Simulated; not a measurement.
# Li3O: one candidate structure, part 2 of 2

Aim: relax Li3O from this start, random cell with space group Fdd2 (No. 43), and see where it ends.

DFT PBE, scalar-relativistic, plane waves, PAW. Earlier steps stand in the parts before.

## 3. Full relaxation

File input.yaml:

```yaml
crystal:
  lattice:
    - [0.0, 4.3807308306, 3.1983633148]
    - [4.3171030232, 0.0, 3.1983633148]
    - [4.3171030232, 4.3807308306, 0.0]
  atoms:
    - { symbol: Li, position: [0.7004331482, 0.2935219279, 0.9702140792] }
    - { symbol: Li, position: [0.2935219279, 0.7004331482, 0.0358308447] }
    - { symbol: Li, position: [0.2141691553, 0.2797859208, 0.9564780721] }
    - { symbol: Li, position: [0.2797859208, 0.2141691553, 0.5495668518] }
    - { symbol: Li, position: [0.9971717645, 0.9971717645, 0.5028282355] }
    - { symbol: Li, position: [0.7471717645, 0.7471717645, 0.2528282355] }
    - { symbol: O, position: [0.0315051679, 0.0315051679, 0.9684948321] }
    - { symbol: O, position: [0.2815051679, 0.2815051679, 0.2184948321] }
basis:
  ecutwfc: 420
kpoints:
  mp_grid: { grid: [8, 8, 8] }
hamiltonian:
  xc: pbe
scf:
  occupations: { method: gaussian, width: 0.1 }
output:
  forces: true
  stress: true
  eigenvalues: true
relax:
  adjacent_minimum: "off"
  f_tol: 0.01
  max_steps: 80
  cell: { stress_tol: 0.05 }
```

On the command line:

```console
$ dft run input.yaml --threads 1 --pin off --max-ram 2560MiB --backend cpu --events-out ev --progress --plain --runs-dir out
```

What it wrote:

```text
Warning: RAYON_NUM_THREADS=1 ignored (pool sized by the plan → 1); use --threads N
[... 9 set-up lines as earlier in the session ...]
Crystal: 8 atoms, lattice volume = 120.975 Å³
Basis set: ecut = 420 eV, 2355 PW (Γ), exchange–correlation on 80×72×90 points (8 copies of the dense FFT grid, shifted against one another)
Bands: 23, of which v1, the nominal top of the filled ones, is band 15 counted from 1 (14 counted from 0)
[... 1 set-up line as earlier in the session ...]
Space group: Fdd2 (ITA 43), of the structure as read, at distance tolerance 4.9e-5 Å
k-points: 95 of 512 (time reversal used)
[... 8 set-up lines as earlier in the session ...]
SCF iter   1: F=—  HF=-2367.721968 eV  |F-HF|=—  |Δ(HF+E_count)|=         —  Δρ=4.38e-3  dr2=3.16e-2  ethr=1.77e-3  ⟨swp⟩=6.1  Hψ=10744  notcnv=0  defer=49
preconditioner: auto → Kerker (q_TF=auto, 2.163 Å⁻¹)  [metal: Δε(μ)=0.006 eV  Ē_g=7.364 eV  σ=0.100 eV  W_gap=0.04  n_scr=18 (ndim 8)  ℏωp=12.6 eV  f_vac=0.000  D(μ)=1.46/eV (n_scr^D=12)]
SCF iter   2: F=—  HF=-2367.715751 eV  |F-HF|=—  |Δ(HF+E_count)|=   6.22e-3  Δρ=1.89e-3  dr2=4.46e-3  ethr=1.05e-4  ⟨swp⟩=2.1  Hψ=3421  notcnv=0  defer=60
SCF iter   3: F=—  HF=-2367.715294 eV  |F-HF|=—  |Δ(HF+E_count)|=   4.57e-4  Δρ=9.20e-4  dr2=2.72e-3  ethr=1.49e-5  ⟨swp⟩=1.8  Hψ=2565  notcnv=0  defer=60
SCF iter   4: F=—  HF=-2367.714608 eV  |F-HF|=—  |Δ(HF+E_count)|=   6.86e-4  Δρ=2.80e-4  dr2=1.62e-4  ethr=9.08e-6  ⟨swp⟩=2.0  Hψ=2125  notcnv=0  defer=60
SCF iter   5: F=—  HF=-2367.714576 eV  |F-HF|=—  |Δ(HF+E_count)|=   3.22e-5  Δρ=7.07e-5  dr2=8.35e-6  ethr=5.40e-7  ⟨swp⟩=2.7  Hψ=2697  notcnv=0  defer=60
SCF iter   6: F=—  HF=-2367.714552 eV  |F-HF|=—  |Δ(HF+E_count)|=   2.43e-5  Δρ=1.67e-5  dr2=4.85e-7  ethr=2.78e-8  ⟨swp⟩=2.0  Hψ=2709  notcnv=0  defer=60
SCF iter   7: F=-2367.714552 eV  HF=-2367.714552 eV  |F-HF|=2.42e-8  |Δ(HF+E_count)|=   1.99e-7  Δρ=4.88e-6  dr2=4.83e-8  ethr=3.33e-10  ⟨swp⟩=7.7  Hψ=8357  notcnv=0
SCF 1 converged in 7 iterations: F = -2367.714552 eV  dr2 = 4.83e-8
relax step   1: F+E_penalty+E_count = -2367.71455182 eV  Δ(F+E_penalty+E_count) = +0.000e0 eV  max|allowed force component| = 4.689e-3 eV/Å  Δτ_max = 0.0000 Å  P = +0.061 GPa  Ω = 120.975 Å³  (7 SCF iters, dr2 threshold 1.00e-7 eV, accepted)
Crystal: 8 atoms, lattice volume = 121.043 Å³
Initial density: handed on by an earlier stage of this run
Initial wavefunctions: those handed on with the density
iter 1 solved again at ethr=8.59e-8 eV; its pass at ethr=3.10e-3 eV (dr2=2.58e-5 eV) is discarded
SCF iter   1: F=—  HF=-2367.714669 eV  |F-HF|=—  |Δ(HF+E_count)|=         —  Δρ=2.01e-4  dr2=2.27e-5  ethr=8.59e-8  ⟨swp⟩=2.0  Hψ=10750  notcnv=0
preconditioner: auto → Kerker (q_TF=auto, 2.162 Å⁻¹)  [metal: Δε(μ)=0.010 eV  Ē_g=7.256 eV  σ=0.100 eV  W_gap=0.05  n_scr=18 (ndim 8)  ℏωp=12.6 eV  f_vac=0.000  D(μ)=1.49/eV (n_scr^D=12)]
SCF iter   2: F=—  HF=-2367.714650 eV  |F-HF|=—  |Δ(HF+E_count)|=   1.84e-5  Δρ=1.11e-4  dr2=6.49e-6  ethr=7.56e-8  ⟨swp⟩=2.0  Hψ=2997  notcnv=0
SCF iter   3: F=—  HF=-2367.714654 eV  |F-HF|=—  |Δ(HF+E_count)|=   3.66e-6  Δρ=5.02e-5  dr2=2.84e-6  ethr=2.16e-8  ⟨swp⟩=2.0  Hψ=2742  notcnv=0
SCF iter   4: F=—  HF=-2367.714654 eV  |F-HF|=—  |Δ(HF+E_count)|=   2.24e-7  Δρ=9.66e-6  dr2=1.21e-7  ethr=9.46e-9  ⟨swp⟩=2.0  Hψ=2739  notcnv=0
SCF iter   5: F=-2367.714654 eV  HF=-2367.714654 eV  |F-HF|=9.50e-10  |Δ(HF+E_count)|=   5.31e-8  Δρ=1.76e-6  dr2=5.61e-9  ethr=1.70e-10  ⟨swp⟩=3.7  Hψ=5528  notcnv=0
SCF 2 converged in 5 iterations: F = -2367.714654 eV  dr2 = 5.61e-9
relax step   2: F+E_penalty+E_count = -2367.71465391 eV  Δ(F+E_penalty+E_count) = -1.021e-4 eV  max|allowed force component| = 4.242e-3 eV/Å  Δτ_max = 0.0024 Å  P = +0.041 GPa  Ω = 121.043 Å³  energy of the carried Pulay correction = -7.932e-5 eV  (5 SCF iters, dr2 threshold 5.10e-8 eV, accepted)
Crystal: 8 atoms, lattice volume = 121.351 Å³
iter 1 solved again at ethr=6.32e-7 eV; its pass at ethr=3.10e-3 eV (dr2=1.89e-4 eV) is discarded
SCF iter   1: F=—  HF=-2367.714422 eV  |F-HF|=—  |Δ(HF+E_count)|=         —  Δρ=6.31e-4  dr2=1.96e-4  ethr=6.32e-7  ⟨swp⟩=2.0  Hψ=11428  notcnv=0
preconditioner: auto → Kerker (q_TF=auto, 2.161 Å⁻¹)  [metal: Δε(μ)=0.009 eV  Ē_g=7.248 eV  σ=0.100 eV  W_gap=0.05  n_scr=18 (ndim 8)  ℏωp=12.6 eV  f_vac=0.000  D(μ)=1.50/eV (n_scr^D=12)]
SCF iter   2: F=—  HF=-2367.714480 eV  |F-HF|=—  |Δ(HF+E_count)|=   5.85e-5  Δρ=3.61e-4  dr2=7.38e-5  ethr=6.32e-7  ⟨swp⟩=1.0  Hψ=2185  notcnv=0
SCF iter   3: F=—  HF=-2367.714480 eV  |F-HF|=—  |Δ(HF+E_count)|=   4.93e-7  Δρ=4.00e-5  dr2=1.93e-6  ethr=2.46e-7  ⟨swp⟩=1.0  Hψ=2185  notcnv=0
SCF iter   4: F=—  HF=-2367.714477 eV  |F-HF|=—  |Δ(HF+E_count)|=   2.12e-6  Δρ=3.74e-5  dr2=1.31e-6  ethr=6.42e-9  ⟨swp⟩=2.0  Hψ=3045  notcnv=0
SCF iter   5: F=—  HF=-2367.714477 eV  |F-HF|=—  |Δ(HF+E_count)|=   1.21e-7  Δρ=4.96e-6  dr2=3.65e-8  ethr=4.36e-9  ⟨swp⟩=2.0  Hψ=2843  notcnv=0
SCF iter   6: F=-2367.714477 eV  HF=-2367.714477 eV  |F-HF|=1.90e-9  |Δ(HF+E_count)|=   4.06e-8  Δρ=1.74e-6  dr2=6.47e-9  ethr=7.21e-11  ⟨swp⟩=3.4  Hψ=5479  notcnv=0
SCF 3 converged in 6 iterations: F = -2367.714477 eV  dr2 = 6.47e-9
relax step   3: F+E_penalty+E_count = -2367.71447732 eV  Δ(F+E_penalty+E_count) = +1.766e-4 eV  max|allowed force component| = 3.606e-3 eV/Å  Δτ_max = 0.0091 Å  P = -0.010 GPa  Ω = 121.351 Å³  energy of the carried Pulay correction = -4.567e-4 eV  (6 SCF iters, dr2 threshold 2.16e-8 eV, accepted)
Crystal: 8 atoms, lattice volume = 121.418 Å³
iter 1 solved again at ethr=4.37e-7 eV; its pass at ethr=3.10e-3 eV (dr2=1.31e-4 eV) is discarded
SCF iter   1: F=—  HF=-2367.714450 eV  |F-HF|=—  |Δ(HF+E_count)|=         —  Δρ=5.21e-4  dr2=1.38e-4  ethr=4.37e-7  ⟨swp⟩=2.0  Hψ=10819  notcnv=0
preconditioner: auto → Kerker (q_TF=auto, 2.161 Å⁻¹)  [metal: Δε(μ)=0.009 eV  Ē_g=7.247 eV  σ=0.100 eV  W_gap=0.05  n_scr=18 (ndim 8)  ℏωp=12.6 eV  f_vac=0.000  D(μ)=1.50/eV (n_scr^D=12)]
SCF iter   2: F=—  HF=-2367.714484 eV  |F-HF|=—  |Δ(HF+E_count)|=   3.46e-5  Δρ=2.97e-4  dr2=5.14e-5  ethr=4.37e-7  ⟨swp⟩=1.0  Hψ=2185  notcnv=0
SCF iter   3: F=—  HF=-2367.714471 eV  |F-HF|=—  |Δ(HF+E_count)|=   1.29e-5  Δρ=6.92e-5  dr2=4.80e-6  ethr=1.71e-7  ⟨swp⟩=1.0  Hψ=2185  notcnv=0
SCF iter   4: F=—  HF=-2367.714469 eV  |F-HF|=—  |Δ(HF+E_count)|=   2.05e-6  Δρ=2.48e-5  dr2=6.79e-7  ethr=1.60e-8  ⟨swp⟩=2.0  Hψ=2986  notcnv=0
SCF iter   5: F=—  HF=-2367.714470 eV  |F-HF|=—  |Δ(HF+E_count)|=   3.42e-7  Δρ=5.11e-6  dr2=3.41e-8  ethr=2.26e-9  ⟨swp⟩=2.9  Hψ=3405  notcnv=0
SCF iter   6: F=—  HF=-2367.714470 eV  |F-HF|=—  |Δ(HF+E_count)|=   2.00e-8  Δρ=1.27e-6  dr2=4.75e-9  ethr=1.14e-10  ⟨swp⟩=2.0  Hψ=2824  notcnv=0
SCF iter   7: F=—  HF=-2367.714470 eV  |F-HF|=—  |Δ(HF+E_count)|=  9.93e-10  Δρ=3.73e-7  dr2=4.89e-10  ethr=1.58e-11  ⟨swp⟩=2.1  Hψ=2850  notcnv=0
SCF iter   8: F=-2367.714470 eV  HF=-2367.714470 eV  |F-HF|=2.64e-11  |Δ(HF+E_count)|=  1.23e-11  Δρ=1.34e-7  dr2=3.60e-11  ethr=1.00e-12  ⟨swp⟩=4.0  Hψ=6030  notcnv=0
SCF 4 converged in 8 iterations: F = -2367.714470 eV  dr2 = 3.60e-11
relax step   4: F+E_penalty+E_count = -2367.71446969 eV  Δ(F+E_penalty+E_count) = +7.625e-6 eV  max|allowed force component| = 3.343e-3 eV/Å  Δτ_max = 0.0077 Å  P = -0.012 GPa  Ω = 121.418 Å³  energy of the carried Pulay correction = -5.368e-4 eV  (8 SCF iters, accepted)
Crystal: 8 atoms, lattice volume = 121.724 Å³
Basis set: ecut = 420 eV, 2363 PW (Γ), exchange–correlation on 80×72×90 points (8 copies of the dense FFT grid, shifted against one another)
iter 1 solved again at ethr=3.22e-6 eV; its pass at ethr=3.10e-3 eV (dr2=9.65e-4 eV) is discarded
SCF iter   1: F=—  HF=-2367.713882 eV  |F-HF|=—  |Δ(HF+E_count)|=         —  Δρ=1.39e-3  dr2=9.94e-4  ethr=3.22e-6  ⟨swp⟩=2.0  Hψ=10580  notcnv=0
preconditioner: auto → Kerker (q_TF=auto, 2.160 Å⁻¹)  [metal: Δε(μ)=0.010 eV  Ē_g=7.249 eV  σ=0.100 eV  W_gap=0.06  n_scr=18 (ndim 8)  ℏωp=12.6 eV  f_vac=0.000  D(μ)=1.50/eV (n_scr^D=12)]
SCF iter   2: F=—  HF=-2367.714119 eV  |F-HF|=—  |Δ(HF+E_count)|=   2.37e-4  Δρ=7.83e-4  dr2=3.37e-4  ethr=3.22e-6  ⟨swp⟩=1.0  Hψ=2185  notcnv=0
SCF iter   3: F=—  HF=-2367.714244 eV  |F-HF|=—  |Δ(HF+E_count)|=   1.25e-4  Δρ=3.02e-4  dr2=9.46e-5  ethr=1.12e-6  ⟨swp⟩=2.0  Hψ=3010  notcnv=0
SCF iter   4: F=—  HF=-2367.714198 eV  |F-HF|=—  |Δ(HF+E_count)|=   4.61e-5  Δρ=6.35e-5  dr2=3.17e-6  ethr=3.15e-7  ⟨swp⟩=2.0  Hψ=2787  notcnv=0
SCF iter   5: F=—  HF=-2367.714198 eV  |F-HF|=—  |Δ(HF+E_count)|=   3.43e-7  Δρ=1.66e-5  dr2=2.89e-7  ethr=1.06e-8  ⟨swp⟩=2.0  Hψ=2856  notcnv=0
SCF iter   6: F=—  HF=-2367.714198 eV  |F-HF|=—  |Δ(HF+E_count)|=   9.47e-8  Δρ=2.39e-6  dr2=6.89e-9  ethr=9.64e-10  ⟨swp⟩=2.0  Hψ=2856  notcnv=0
SCF iter   7: F=—  HF=-2367.714198 eV  |F-HF|=—  |Δ(HF+E_count)|=   1.62e-8  Δρ=3.94e-7  dr2=2.96e-10  ethr=2.30e-11  ⟨swp⟩=2.0  Hψ=2884  notcnv=0
SCF iter   8: F=-2367.714198 eV  HF=-2367.714198 eV  |F-HF|=3.64e-12  |Δ(HF+E_count)|=  1.88e-10  Δρ=1.13e-7  dr2=4.16e-11  ethr=1.00e-12  ⟨swp⟩=3.5  Hψ=5493  notcnv=0
SCF 5 converged in 8 iterations: F = -2367.714198 eV  dr2 = 4.16e-11
relax step   5: F+E_penalty+E_count = -2367.71419831 eV  Δ(F+E_penalty+E_count) = +2.714e-4 eV  max|allowed force component| = 4.281e-3 eV/Å  Δτ_max = 0.0203 Å  P = -0.010 GPa  Ω = 121.724 Å³  energy of the carried Pulay correction = -9.146e-4 eV  (8 SCF iters, accepted)
Initial wavefunctions: pseudopotential atomic-orbital guess (no wavefunctions were taken with the density)
iter 1 solved again at ethr=2.68e-8 eV; its pass at ethr=3.10e-3 eV (dr2=8.05e-6 eV) is discarded
SCF iter   1: F=—  HF=-2367.715170 eV  |F-HF|=—  |Δ(HF+E_count)|=         —  Δρ=5.94e-5  dr2=3.35e-7  ethr=2.68e-8  ⟨swp⟩=2.7  Hψ=15135  notcnv=0
preconditioner: auto → Kerker (q_TF=auto, 2.160 Å⁻¹)  [metal: Δε(μ)=0.010 eV  Ē_g=7.244 eV  σ=0.100 eV  W_gap=0.06  n_scr=18 (ndim 8)  ℏωp=12.6 eV  f_vac=0.000  D(μ)=1.50/eV (n_scr^D=12)]
SCF iter   2: F=—  HF=-2367.715170 eV  |F-HF|=—  |Δ(HF+E_count)|=   4.66e-7  Δρ=2.98e-5  dr2=1.07e-7  ethr=1.12e-9  ⟨swp⟩=2.0  Hψ=3044  notcnv=0
SCF iter   3: F=—  HF=-2367.715179 eV  |F-HF|=—  |Δ(HF+E_count)|=   8.53e-6  Δρ=1.25e-5  dr2=1.26e-8  ethr=3.57e-10  ⟨swp⟩=2.0  Hψ=2775  notcnv=0
SCF iter   4: F=—  HF=-2367.715181 eV  |F-HF|=—  |Δ(HF+E_count)|=   1.70e-6  Δρ=3.84e-7  dr2=9.72e-11  ethr=4.20e-11  ⟨swp⟩=2.0  Hψ=3047  notcnv=0
SCF iter   5: F=-2367.715181 eV  HF=-2367.715181 eV  |F-HF|=1.36e-12  |Δ(HF+E_count)|=  5.72e-10  Δρ=7.96e-8  dr2=1.42e-11  ethr=1.00e-12  ⟨swp⟩=3.3  Hψ=5766  notcnv=0
SCF 6 converged in 5 iterations: F = -2367.715181 eV  dr2 = 1.42e-11
relax step   6: F+E_penalty+E_count = -2367.71518061 eV  Δ(F+E_penalty+E_count) = -9.823e-4 eV  max|allowed force component| = 4.355e-3 eV/Å  Δτ_max = 0.0000 Å  P = +0.005 GPa  Ω = 121.724 Å³  stress off target by 1.98e-2 GPa  SCF on the basis re-selected at this cell (its energy is not comparable with the rows above)  (5 SCF iters)
basis re-selected at this cell: Δ(F+E_penalty+E_count) = -9.823e-4 eV, ΔP = +0.014 GPa vs the last step (what re-selecting the basis moved, of the pressure what is left beyond the Pulay correction that the steps carried, after the strain that the cell walked since its last selection, with what the two solves' SCF thresholds leave and, on support functions, any second-order correction that the steps lacked; it is no measure of the basis error at this ecutwfc). This SCF's stress stands 1.98e-2 GPa from its target on what of the cell is left free (relax.cell.stress_tol is 5.00e-2 GPa) and its largest allowed force component is 4.35e-3 eV/Å (relax.f_tol is 1.00e-2 eV/Å): within both
SCF converged after 5 iterations
Free energy (F): -2367.715181 eV
Harris-Foulkes:  -2367.715181 eV  (|F-HF|=1.36e-12)
Internal energy: -2367.707695 eV  (E = F + TS)
E sigma→0 (E₀):  -2367.711438 eV
Entropy (-TS):   -0.007486 eV (-0.936 meV/atom)
Fermi energy:    2.077662 eV
--- Per-component energies (eV) ---
  E_band       = -603.476387
  E_kinetic    = 484.720754
  E_local      = -2077.125446  (includes V_loc(G=0)·N_el)
  E_nonlocal   = -102.467459
  E_hartree    = 755.650535
  E_xc         = -213.017920
  E_vxc        = -272.573421  (∫ρ·V_xc dr)
  E_paw        = -442.305756  (= ΣΔE_a)
  E_vpaw       = -147.336799  (= ΣTr[D̂ρ^β])
  E_aug_tail   = 0.004866  (compensation charges beyond the density's cutoff)
  E_ewald      = -773.167269
  E_smearing   = -0.007486  (= −TS)
  E_closure    = 0.000000  (closes the sum)
  Σ components = -2367.715181   (vs F -2367.715181, Δ=0.00e0)
--- Forces (eV/Å), atoms counted from 1 ---
  atom   1  Li     0.00095609    -0.00004264     0.00188286
  atom   2  Li    -0.00095609     0.00004264     0.00188286
  atom   3  Li    -0.00095609    -0.00004264     0.00188286
  atom   4  Li     0.00095609     0.00004264     0.00188286
  atom   5  Li    -0.00000000     0.00000000    -0.00435459
  atom   6  Li     0.00000000    -0.00000000    -0.00435459
  atom   7  O     -0.00000000     0.00000000     0.00058992
  atom   8  O      0.00000000    -0.00000000     0.00058992
  max |Σ_I F_I| component: 2.12e-6 eV/Å
--- Stress (GPa, compression-positive) ---
        0.008678      -0.000000      -0.000000
       -0.000000      -0.014088       0.000000
       -0.000000       0.000000       0.019847
  P = ⅓ Tr σ = 0.0048 GPa (0.048 kbar)
--- Band table (eV; the first three rows and the last of 95) ---
  k-point 0: bands = ["-44.3790", "-44.3760", "-43.5411", "-43.4919", "-43.4906", "-43.4888", "-15.5778", "-15.4939", "-1.6428", "-1.6100", "-1.5819", "-1.4381", "-1.3455", "-1.2838", "0.1504", "4.7244", "4.7561", "4.8164", "5.4740", "5.8859", "6.0040", "7.2264", "8.1825"]
  k-point 1: bands = ["-44.3789", "-44.3761", "-43.5400", "-43.4948", "-43.4905", "-43.4872", "-15.5752", "-15.4960", "-1.6925", "-1.6510", "-1.6014", "-1.4656", "-1.3244", "-1.2609", "0.3286", "4.2228", "4.2654", "5.2336", "5.6708", "6.1254", "6.3300", "7.3356", "8.1108"]
  k-point 2: bands = ["-44.3787", "-44.3763", "-43.5367", "-43.4997", "-43.4905", "-43.4857", "-15.5683", "-15.5018", "-1.8650", "-1.7117", "-1.6199", "-1.4900", "-1.3079", "-1.1750", "0.7518", "3.4751", "3.8535", "5.5183", "5.6588", "6.6056", "7.2759", "7.4636", "8.2025"]
  k-point 94: bands = ["-44.3774", "-44.3774", "-43.5159", "-43.5159", "-43.4904", "-43.4904", "-15.5328", "-15.5328", "-2.0397", "-2.0397", "-1.7481", "-1.7481", "-1.0637", "-1.0637", "2.5936", "2.5936", "3.7718", "3.7718", "6.8035", "6.8035", "8.3447", "8.3447", "8.3790"]
--- Relaxed structure (5 steps of the walk, 5 accepted, 1 SCFs on fresh bases) ---
  F+E_penalty+E_count = -2367.71518061 eV   max|allowed force component| = 4.355e-3 eV/Å   (the final SCF, on the basis selected at the relaxed cell)
  cell:  # Å, volume = 121.7242 Å³
    - [0.0, 4.406386955870538, 3.189446650734137]
    - [4.330608531994722, 0.0, 3.189446650734137]
    - [4.330608531994722, 4.406386955870538, 0.0]
  atoms:
    - { symbol: Li, position: [0.7010823738065239, 0.2934554628775776, 0.9762498902782452] }
    - { symbol: Li, position: [0.29345546287757784, 0.7010823738065237, 0.029212273037653502] }
    - { symbol: Li, position: [0.22078772696234675, 0.27375010972175484, 0.9565445371224223] }
    - { symbol: Li, position: [0.2737501097217552, 0.22078772696234647, 0.5489176261934764] }
    - { symbol: Li, position: [0.9965349377822712, 0.9965349377822714, 0.5034650622177287] }
    - { symbol: Li, position: [0.7465349377822714, 0.7465349377822712, 0.2534650622177287] }
    - { symbol: O, position: [0.03155923403362678, 0.03155923403362667, 0.9684407659663733] }
    - { symbol: O, position: [0.2815592340336268, 0.2815592340336267, 0.21844076596637324] }
```

It took 83 s on 1 thread of Intel Xeon 6975P-C (Granite Rapids), shared host; peak memory 0.53 GiB.

Step by step:

| step | E - E(step 1) (eV/cell) | largest force component (eV/Å) | pressure (GPa) | volume (Å³) |
| --- | --- | --- | --- | --- |
| 1 | 0.0000 | 0.0047 | 0.06 | 120.98 |
| 2 | -0.0001 | 0.0042 | 0.04 | 121.04 |
| 3 | 0.0001 | 0.0036 | -0.01 | 121.35 |
| 4 | 0.0001 | 0.0033 | -0.01 | 121.42 |
| 5 | 0.0004 | 0.0043 | -0.01 | 121.72 |
| 6 | -0.0006 | 0.0044 | 0.00 | 121.72 |

Step 1 is the start. Step 6 repeats the geometry before it on a plane-wave basis chosen anew for that cell, so its energy need not be comparable with the rows above.

Lengths and angles in the start's conventional setting:

|  | before | after | change |
| --- | --- | --- | --- |
| a (Å) | 8.634 | 8.661 | +0.3 % |
| b (Å) | 8.761 | 8.813 | +0.6 % |
| c (Å) | 6.397 | 6.379 | -0.3 % |
| volume (Å³/atom) | 15.12 | 15.22 | +0.6 % |
| shortest distance (Å) | 1.819 | 1.818 | 0.0 % |
| space group (0.01 Å) | Fdd2 | Fdd2 | same |

Forces and stress were held to the start's 4 operations: a distortion of lower symmetry was not tested.

## 4. Variant: ecutwfc 25.7 Ry

File input.yaml:

```yaml
crystal:
  lattice:
    - [0.0, 4.4063869559, 3.1894466507]
    - [4.330608532, 0.0, 3.1894466507]
    - [4.330608532, 4.4063869559, 0.0]
  atoms:
    - { symbol: Li, position: [0.7010823738, 0.2934554629, 0.9762498903] }
    - { symbol: Li, position: [0.2934554629, 0.7010823738, 0.029212273] }
    - { symbol: Li, position: [0.220787727, 0.2737501097, 0.9565445371] }
    - { symbol: Li, position: [0.2737501097, 0.220787727, 0.5489176262] }
    - { symbol: Li, position: [0.9965349378, 0.9965349378, 0.5034650622] }
    - { symbol: Li, position: [0.7465349378, 0.7465349378, 0.2534650622] }
    - { symbol: O, position: [0.031559234, 0.031559234, 0.968440766] }
    - { symbol: O, position: [0.281559234, 0.281559234, 0.218440766] }
basis:
  ecutwfc: "25.7 Ry"
kpoints:
  mp_grid: { grid: [8, 8, 8] }
hamiltonian:
  xc: pbe
scf:
  occupations: { method: gaussian, width: 0.1 }
output:
  forces: true
  eigenvalues: true
  stress: true
```

On the command line:

```console
$ dft run input.yaml --threads 1 --pin off --max-ram 2560MiB --backend cpu --events-out ev --progress --plain --runs-dir out
```

What it wrote, shortened:

```text
Warning: basis.ecutwfc = 349.6663132609458 eV is below the records' recommended 420 eV, and the density's cutoff is lower with it unless basis.ecutrho_ratio is high enough to keep the records' density cutoff: compare with a run at a higher cutoff
Warning: RAYON_NUM_THREADS=1 ignored (pool sized by the plan → 1); use --threads N
[...]
[... 4 set-up lines as earlier in the session ...]
[...]
Crystal: 8 atoms, lattice volume = 121.724 Å³
Basis set: ecut = 349.6663132609458 eV, 1817 PW (Γ), exchange–correlation on 72×72×80 points (8 copies of the dense FFT grid, shifted against one another)
Bands: 23, of which v1, the nominal top of the filled ones, is band 15 counted from 1 (14 counted from 0)
[... 1 set-up line as earlier in the session ...]
Space group: Fdd2 (ITA 43), of the structure as read, at distance tolerance 5.0e-5 Å
k-points: 95 of 512 (time reversal used)
[...]
SCF iter   7: F=-2367.535890 eV  HF=-2367.535890 eV  |F-HF|=2.05e-8  |Δ(HF+E_count)|=   2.62e-7  Δρ=5.55e-6  dr2=6.93e-8  ethr=3.33e-10  ⟨swp⟩=8.0  Hψ=8764  notcnv=0
[...]
SCF converged after 7 iterations
Free energy (F): -2367.535890 eV
[...]
E sigma→0 (E₀):  -2367.532145 eV
Entropy (-TS):   -0.007490 eV (-0.936 meV/atom)
Fermi energy:    2.076285 eV
[...]
--- Forces (eV/Å), atoms counted from 1 ---
  atom   1  Li     0.00023533     0.00069509     0.00156600
  atom   2  Li    -0.00023533    -0.00069509     0.00156600
  atom   3  Li    -0.00023533     0.00069509     0.00156600
  atom   4  Li     0.00023533    -0.00069509     0.00156600
  atom   5  Li     0.00000000     0.00000000    -0.00089014
  atom   6  Li    -0.00000000     0.00000000    -0.00089014
  atom   7  O      0.00000000     0.00000000    -0.00230487
  atom   8  O      0.00000000     0.00000000    -0.00230487
[...]
--- Stress (GPa, compression-positive) ---
        0.005924       0.000000       0.000000
        0.000000      -0.020657       0.000000
        0.000000       0.000000       0.003490
  P = ⅓ Tr σ = -0.0037 GPa (-0.037 kbar)
--- Band table (eV; the first three rows and the last of 95) ---
[... band rows left out ...]
[...]
```

It took 11 s on 1 thread of Intel Xeon 6975P-C (Granite Rapids), shared host; peak memory 0.45 GiB.

```tsv
run	ending	energy change	pressure (GPa)	gap (eV)	force (eV/Å)	cycles	time
step 3	converged	0	0.0	0.00	0.00	-	83 s
variant	converged	+22.4 meV/atom	0.0	0.00	0.00	7	11 s
```

Changing the cutoff moves the energy by +22.4 meV/atom. The lower cutoff gives the higher energy: the smaller basis describes the state less well. The log warns that the cutoff is under what these potentials recommend, so the shift is basis error. The variant is not converged in its settings.

## 5. Results

This closing draws on all 2 parts. Changes of volume or cell count from the first structure of part 1.

Formation energies count from the elements, computed with the same settings in runs not shown here.

```
                          quantity                                                                      value
               cell (conventional)  a = 8.661 Å, b = 8.813 Å, c = 6.379 Å, α = 90.00°, β = 90.00°, γ = 90.00°
                       space group                                                              Fdd2 (No. 43)
                            volume                                                              15.22 Å³/atom
                   gap on the mesh                                                               none (metal)
formation energy from the elements                                                             -1.207 eV/atom
```

The space group stayed Fdd2, and from the first guess the volume went from 11.23 to 15.22 Å³/atom. With -1.21 eV/atom it lies under the elements, which doesn't yet make it stable against other compounds of them. Spin polarisation is off in the runs that give these values; a magnetic solution could lie lower.
